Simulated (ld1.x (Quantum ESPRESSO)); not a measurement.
**A TM potential for At, from input to tests**

Aim: build the potential from the settings below, then test how well it stands in for the atom: other configurations, scattering, ghost states and the plane-wave cutoff that it needs.

Method: ld1.x (Quantum ESPRESSO) 7.5, PBE, scalar-relativistic.

**1. Settings**

The settings as typed:

| Quantity | Value |
| --- | --- |
| element | astatine (At, Z = 85) |
| type | norm-conserving Troullier–Martins (Kleinman–Bylander form) |
| frozen core | [Xe] 4f14 |
| valence charge | 17 |
| reference configuration | 5d10 6s2 6p5 |
| partial waves | 6s (bound): rc 1.85 bohr; 5d (bound): rc 1.55 bohr; 6p (bound): rc 1.80 bohr |
| local potential | the p channel |
| core correction | not asked for |

The nodes and maxima of the atom's own shells, from an earlier all-electron run, set the scale for the radii.

All-electron outer shells of the reference configuration (PBE, scalar-relativistic, ld1.x):

| shell | level (eV) | outermost node (bohr) | outermost maximum (bohr) |
| --- | --- | --- | --- |
| 5s | -186.52 | 0.43 | 0.74 |
| 5p | -116.83 | 0.46 | 0.82 |
| 5d | -39.62 | 0.49 | 0.97 |
| 6s | -19.37 | 0.93 | 1.70 |
| 6p | -6.67 | 1.07 | 2.19 |

**2. Generating the potential**

Contents of At.in:

```
 &input
   title='At', zed=85., rel=1, dft='PBE', iswitch=3,
   config='[Xe] 4f14 5d10 6s2 6p5',
   nld=3, rlderiv=2.00, eminld=-5.0, emaxld=5.0, deld=0.02
 /
 &inputp
   pseudotype=2, tm=.true., lloc=1,
   nlcc=.false.,
   file_pseudopw='At.UPF', file_wfcaegen='ae.wfc', file_wfcncgen='nc.wfc', file_beta='beta', file_chi='chi'
 /
3
6S  1  0   2.00   0.00  1.85  1.85  0.0
5D  3  2  10.00   0.00  1.55  1.55  0.0
6P  2  1   5.00   0.00  1.80  1.80  0.0
 &test
   configts(1)='5d10 6s2 6p5'
 /
```

Command:

```console
ld1.x < At.in > At.out
```

The output, At.out (without the banner and most projector matrices):

```text
     Program LD1 v.7.5
     --------------------------- All-electron run ----------------------------

     At
     scalar relativistic calculation

     atomic number is 85.00
     dft =PBE   lsd =0 sic =0 latt =0  beta=0.20 tr2=1.0E-14
     Exchange-correlation= PBE
                           (   1   4   3   4   0   0   0)
     mesh =1285 r(mesh) = 100.21809 a.u. xmin = -7.00 dx = 0.01250
     1 Ry =  13.60569312 eV, c = 137.03599908

     n l     nl                  e(Ry)          e(Ha)          e(eV)
     1 0     1S 1( 2.00)     -7051.8143     -3525.9072    -95944.8215
     2 0     2S 1( 2.00)     -1278.3993      -639.1996    -17393.5081
     2 1     2P 1( 6.00)     -1086.8586      -543.4293    -14787.4641
     3 0     3S 1( 2.00)      -311.9139      -155.9569     -4243.8047
     3 1     3P 1( 6.00)      -257.5942      -128.7971     -3504.7476
     4 0     4S 1( 2.00)       -73.4660       -36.7330      -999.5559
     4 1     4P 1( 6.00)       -55.6838       -27.8419      -757.6169
     3 2     3D 1(10.00)      -204.8386      -102.4193     -2786.9709
     5 0     5S 1( 2.00)       -13.7093        -6.8546      -186.5245
     5 1     5P 1( 6.00)        -8.5867        -4.2934      -116.8281
     4 2     4D 1(10.00)       -35.9179       -17.9590      -488.6882
     4 3     4F 1(14.00)       -14.2949        -7.1475      -194.4923
     5 2     5D 1(10.00)        -2.9123        -1.4561       -39.6237
     6 0     6S 1( 2.00)        -1.4240        -0.7120       -19.3740
     6 1     6P 1( 5.00)        -0.4900        -0.2450        -6.6669

     final scf error:  7.9E-16 reached in  26 iterations

     Etot =  -45735.860677 Ry,  -22867.930338 Ha, -622268.085086 eV

     Ekin =   52288.473810 Ry,   26144.236905 Ha,  711420.928534 eV
     Encl = -114639.010833 Ry,  -57319.505417 Ha,-1559743.201324 eV
     Eh   =   17436.947746 Ry,    8718.473873 Ha,  237241.760040 eV
     Exc  =    -822.271400 Ry,    -411.135700 Ha,  -11187.572337 eV

     normalization and overlap integrals

     s(1S/1S) =  1.000000  <r> =   0.0153  <r2> =    0.0003  r(max) =   0.0093
     s(2S/2S) =  1.000000  <r> =   0.0643  <r2> =    0.0049  r(max) =   0.0541
     s(2P/2P) =  1.000000  <r> =   0.0588  <r2> =    0.0042  r(max) =   0.0454
     s(3S/3S) =  1.000000  <r> =   0.1659  <r2> =    0.0315  r(max) =   0.1526
     s(3P/3P) =  1.000000  <r> =   0.1685  <r2> =    0.0329  r(max) =   0.1545
     s(4S/4S) =  1.000000  <r> =   0.3632  <r2> =    0.1488  r(max) =   0.3438
     s(4P/4P) =  1.000000  <r> =   0.3884  <r2> =    0.1713  r(max) =   0.3614
     s(3D/3D) =  1.000000  <r> =   0.1528  <r2> =    0.0273  r(max) =   0.1265
     s(5S/5S) =  1.000000  <r> =   0.7885  <r2> =    0.6956  r(max) =   0.7370
     s(5P/5P) =  1.000000  <r> =   0.8950  <r2> =    0.9011  r(max) =   0.8248
     s(4D/4D) =  1.000000  <r> =   0.4064  <r2> =    0.1903  r(max) =   0.3706
     s(4F/4F) =  1.000000  <r> =   0.4177  <r2> =    0.2071  r(max) =   0.3270
     s(5D/5D) =  1.000000  <r> =   1.1226  <r2> =    1.4476  r(max) =   0.9703
     s(6S/6S) =  1.000000  <r> =   1.9533  <r2> =    4.3023  r(max) =   1.7029
     s(6P/6P) =  1.000000  <r> =   2.6349  <r2> =    7.9908  r(max) =   2.1866

     ------------------------ End of All-electron run ------------------------

     --------------------- Generating NC pseudopotential ---------------------

      Generating local pot.: lloc=1, matching radius rcloc =   1.8000

      Wfc   6S  rcut= 1.836  Using Troullier-Martins method

      Wfc   5D  rcut= 1.541  Using Troullier-Martins method

     ------------------- End of pseudopotential generation -------------------

     [... the all-electron block is printed once more ...]


     Computing logarithmic derivative in   1.99096
     Computing logarithmic derivative in   1.99096
     Computing the partial wave expansion
     R is outside the sphere for l=    0 j= 0.00
       no projector for channel:   1
     R is outside the sphere for l=    2 j= 0.00

     ---------------------- Testing the pseudopotential ----------------------

     At
     scalar relativistic calculation

     atomic number is 85.00   valence charge is 17.00
     dft =PBE   lsd =0 sic =0 latt =0  beta=0.20 tr2=1.0E-14
     mesh =1285 r(mesh) = 100.21809 xmin = -7.00 dx = 0.01250

     n l     nl             e AE (Ry)        e PS (Ry)    De AE-PS (Ry)
     3 2     5D   1(10.00)       -2.91229       -2.91230        0.00002
     1 0     6S   1( 2.00)       -1.42396       -1.42397        0.00001
     2 1     6P   1( 5.00)       -0.49001       -0.49000       -0.00001

     eps = 1.6E-15  iter = 32

     Etot =  -45735.860677 Ry,  -22867.930338 Ha, -622268.085086 eV
     Etotps =  -190.575181 Ry,     -95.287590 Ha,   -2592.907427 eV

     Ekin =      96.920268 Ry,      48.460134 Ha,    1318.667425 eV
     Encl =    -327.960123 Ry,    -163.980061 Ha,   -4462.124787 eV
     Ehrt =     161.951898 Ry,      80.975949 Ha,    2203.467830 eV
     Ecxc =     -19.241556 Ry,      -9.620778 Ha,    -261.794709 eV
     Epseu=    -102.245668 Ry,     -51.122834 Ha,   -1391.123187 eV

     ---------------------- End of pseudopotential test ----------------------
```

Run time: 4.9 s. Hardware: 1 thread of Intel Xeon 6975P-C, shared host. This counts the later configuration tests of the new file too.

All-electron and pseudo partial waves u(r) = r·R(r), from the program's wave files:

```csv
r (bohr),6p AE,6p PS,5d AE,5d PS
0.093,-0.1087,0.0041,0.3886,0.0045
0.185,-0.0128,0.0158,-0.0787,0.0343
0.278,0.2049,0.0343,-0.5348,0.1084
0.370,0.1515,0.0575,-0.4766,0.2311
0.463,-0.0401,0.0841,-0.1208,0.3969
0.555,-0.2157,0.1116,0.2881,0.5817
0.648,-0.3152,0.1391,0.6359,0.7631
0.740,-0.3305,0.1653,0.8765,0.9122
0.833,-0.2798,0.1910,1.0177,1.0153
0.925,-0.1870,0.2168,1.0751,1.0642
1.018,-0.0709,0.2451,1.0723,1.0641
1.110,0.0508,0.2773,1.0294,1.0254
1.203,0.1705,0.3160,0.9614,0.9601
1.295,0.2795,0.3616,0.8814,0.8811
1.388,0.3767,0.4150,0.7956,0.7956
1.480,0.4589,0.4725,0.7113,0.7113
1.573,0.5277,0.5307,0.6297,0.6297
1.665,0.5825,0.5827,0.5547,0.5547
1.758,0.6255,0.6255,0.4854,0.4854
1.850,0.6570,0.6570,0.4236,0.4236
1.943,0.6790,0.6790,0.3679,0.3679
2.035,0.6924,0.6924,0.3191,0.3191
2.128,0.6986,0.6986,0.2757,0.2757
2.220,0.6987,0.6987,0.2382,0.2382
2.313,0.6935,0.6935,0.2051,0.2051
2.405,0.6842,0.6842,0.1766,0.1766
```

[end of part 1 of 2]
